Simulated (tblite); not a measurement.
# IPEA1-xTB run of C2H5BS (SMILES CB1CS1)

What is the vertical ionisation energy of C2H5BS at IPEA1-xTB? The job is set up through a Python script.

The calculation is run with tblite 0.8.0.

18 further runs of the same task are left out: 18 set aside as unsound or not needed.

## (1) The molecule

C2H5BS: 9 atoms, total charge 0, spin state singlet. SMILES: `CB1CS1`. The shape is that of a GFN2-xTB optimisation.

Bond lengths: C1–B2 1.558 Å, B2–C3 1.537 Å, B2–S4 1.738 Å, C3–S4 1.857 Å, C1–H5 1.088 Å, C1–H6 1.090 Å, C1–H7 1.088 Å, C3–H8 1.083 Å, C3–H9 1.084 Å. Some angles: C1–B2–C3 148.3°, C1–B2–S4 142.9°, C3–B2–S4 68.8°, B2–C3–S4 60.7°, B2–S4–C3 50.5°, B2–C1–H5 112.8°, B2–C1–H6 109.6°, B2–C1–H7 112.2°, B2–C3–H8 122.9°, B2–C3–H9 122.7°.

## (2) Energy and gradient at IPEA1-xTB

xtb_job.py reads:

```python
# IPEA1-xTB energy and gradient
import json
import numpy as np
from tblite.interface import Calculator
from tblite.interface import symbols_to_numbers

geometry = """
C     -0.366780     1.141330    -0.793420
B     -0.092000    -0.241940    -0.130650
C      0.543140    -1.037190     1.020900
S     -0.412350    -1.942660    -0.289560
H     -0.562870     1.066760    -1.860790
H     -1.247550     1.596210    -0.340320
H      0.455460     1.838150    -0.645550
H      0.090180    -1.114800     2.001190
H      1.592770    -1.305860     1.038190
"""
lines = [l.split() for l in geometry.strip().splitlines()]
symbols = [l[0] for l in lines]
numbers = np.array(symbols_to_numbers(symbols))
positions = np.array([l[1:4] for l in lines], float) / 0.5291772

calc = Calculator("IPEA1-xTB", numbers, positions, charge=0, uhf=0)
calc.set("verbosity", 0)
calc.set("accuracy", 0.1)
calc.add("spin-polarization", 1.0)
sp = calc.singlepoint()

print(f"Energy: {sp.get('energy') * 627.5095:.8f} kcal/mol")
eps = np.atleast_2d(sp.get("orbital-energies")) * 27.211386
occ = np.atleast_2d(sp.get("orbital-occupations"))
filled = occ.sum(axis=0) if eps.shape[0] == 1 else occ[0]
homo = np.nonzero(filled > 0.5)[0].max()
print(f"HOMO {eps[0, homo]:.4f} eV")
if homo + 1 < eps.shape[1]:
    print(f"LUMO {eps[0, homo + 1]:.4f} eV, gap {eps[0, homo + 1] - eps[0, homo]:.4f} eV")
mu = sp.get("dipole") * 2.541746
print(f"|mu|: {np.linalg.norm(mu):.4f} D, components " + " ".join(f"{c:.4f}" for c in mu))
q = sp.get("charges")
g = sp.get("gradient")
print("atom     charge      dE/dx        dE/dy        dE/dz   (Eh/bohr)")
for i, s in enumerate(symbols):
    print(f"{s:<2}{i + 1:<3} {q[i]:9.4f} {g[i, 0]:12.7f} {g[i, 1]:12.7f} {g[i, 2]:12.7f}")
print(f"gradient norm {np.linalg.norm(g):.6f} Eh/bohr")
out = {k: np.asarray(sp.get(k)).tolist() for k in ("energy", "gradient", "charges", "dipole", "orbital-energies", "orbital-occupations")}
out.update(symbols=symbols, positions=(positions * 0.529177210903).tolist())
json.dump(out, open("results.json", "w"))
```

The run is started by

```console
python xtb_job.py
```

Log:

```text
Energy: -8121.77272607 kcal/mol
HOMO -11.8292 eV
LUMO -6.4239 eV, gap 5.4053 eV
|mu|: 1.9877 D, components 0.4491 1.8371 0.6121
atom     charge      dE/dx        dE/dy        dE/dz   (Eh/bohr)
C 1     -0.0915   -0.0022413    0.0042292    0.0011031
B 2     -0.0126   -0.0019140   -0.0132324   -0.0011870
C 3     -0.0447   -0.0133390   -0.0136236   -0.0169727
S 4     -0.1171    0.0128805    0.0281757    0.0144019
H 5      0.0507    0.0020758   -0.0025222    0.0076675
H 6      0.0624    0.0061314   -0.0052208   -0.0020092
H 7      0.0454   -0.0032563   -0.0071106    0.0005873
H 8      0.0538    0.0014867    0.0044627   -0.0030807
H 9      0.0537   -0.0018237    0.0048420   -0.0005100
gradient norm 0.047766 Eh/bohr
```

It took 0.16 s on 1 thread of Intel Xeon at 2.70GHz, shared host.

## (3) The doublet cation at the same level

calc.py reads:

```python
"""IPEA1-xTB energy and gradient"""
import json
import numpy as np
from tblite.interface import Calculator
from tblite.interface import symbols_to_numbers

geometry = """
C     -0.366780     1.141330    -0.793420
B     -0.092000    -0.241940    -0.130650
C      0.543140    -1.037190     1.020900
S     -0.412350    -1.942660    -0.289560
H     -0.562870     1.066760    -1.860790
H     -1.247550     1.596210    -0.340320
H      0.455460     1.838150    -0.645550
H      0.090180    -1.114800     2.001190
H      1.592770    -1.305860     1.038190
"""
lines = [l.split() for l in geometry.strip().splitlines()]
symbols = [l[0] for l in lines]
numbers = np.array(symbols_to_numbers(symbols))
positions = np.array([l[1:4] for l in lines], float) / 0.5291772

tb = Calculator("IPEA1-xTB", numbers, positions, charge=1, uhf=1)
tb.set("verbosity", 0)
tb.set("accuracy", 0.1)
tb.add("spin-polarization", 1.0)
wfn = tb.singlepoint()

print(f"total energy: {wfn.get('energy') * 627.5095:.8f} kcal/mol")
eps = np.atleast_2d(wfn.get("orbital-energies")) * 27.211386
occ = np.atleast_2d(wfn.get("orbital-occupations"))
filled = occ.sum(axis=0) if eps.shape[0] == 1 else occ[0]
homo = np.nonzero(filled > 0.5)[0].max()
print(f"HOMO {eps[0, homo]:.4f} eV")
if homo + 1 < eps.shape[1]:
    print(f"LUMO {eps[0, homo + 1]:.4f} eV, gap {eps[0, homo + 1] - eps[0, homo]:.4f} eV")
mu = wfn.get("dipole") * 2.541746
print(f"dipole: {np.linalg.norm(mu):.4f} D, components " + " ".join(f"{c:.4f}" for c in mu))
q = wfn.get("charges")
g = wfn.get("gradient")
print("atom     charge      dE/dx        dE/dy        dE/dz   (Eh/bohr)")
for i, s in enumerate(symbols):
    print(f"{s:<2}{i + 1:<3} {q[i]:9.4f} {g[i, 0]:12.7f} {g[i, 1]:12.7f} {g[i, 2]:12.7f}")
print(f"gradient norm {np.linalg.norm(g):.6f} Eh/bohr")
out = {k: np.asarray(wfn.get(k)).tolist() for k in ("energy", "gradient", "charges", "dipole", "orbital-energies", "orbital-occupations")}
out.update(symbols=symbols, positions=(positions * 0.529177210903).tolist())
json.dump(out, open("results.json", "w"))
```

The run is started by

```console
python calc.py
```

Log:

```text
total energy: -7782.95296365 kcal/mol
HOMO -17.8023 eV
LUMO -12.0886 eV, gap 5.7137 eV
dipole: 2.8099 D, components 0.0390 -2.6762 0.8556
atom     charge      dE/dx        dE/dy        dE/dz   (Eh/bohr)
C 1     -0.0705   -0.0076682    0.0198621   -0.0023981
B 2      0.0891   -0.0099476   -0.0778646   -0.0030864
C 3      0.0078    0.0009664   -0.0102100    0.0048579
S 4      0.2812    0.0111750    0.0676742    0.0035347
H 5      0.1146    0.0030685   -0.0008022    0.0079018
H 6      0.1348    0.0074790   -0.0047489   -0.0037770
H 7      0.1114   -0.0038725   -0.0072415   -0.0014403
H 8      0.1656    0.0017597    0.0065207   -0.0045137
H 9      0.1660   -0.0029603    0.0068101   -0.0010789
gradient norm 0.108782 Eh/bohr
```

Run time: 0.14 s. Hardware: 1 thread of Intel Xeon at 2.70GHz, shared host.

## (4) Outcome

At IPEA1-xTB:

| quantity | value |
| --- | --- |
| singlet C2H5BS: total energy | -12.94287 Eh |
| singlet C2H5BS: dipole moment | 1.99 D |
| singlet C2H5BS: HOMO energy | -11.83 eV |
| singlet C2H5BS: LUMO energy | -6.42 eV |
| singlet C2H5BS: HOMO–LUMO gap | 5.41 eV |
| singlet C2H5BS: largest force on an atom | 1.757 eV/Å |
| doublet cation: total energy | -12.40292 Eh |
| doublet cation: HOMO energy (as the program lists it) | -17.80 eV |
| doublet cation: LUMO energy (as the program lists it) | -12.09 eV |
| doublet cation: largest force on an atom | 4.040 eV/Å |
| vertical ionisation energy (to the doublet cation) | 14.693 eV |

What this shows: Removing an electron at fixed nuclei costs 14.69 eV (339 kcal/mol). The largest force (singlet C2H5BS) is 1.76 eV/Å: the shape isn't a stationary point for this species at this level. No empirical shift is applied, and without it xTB methods put this difference several eV too high.
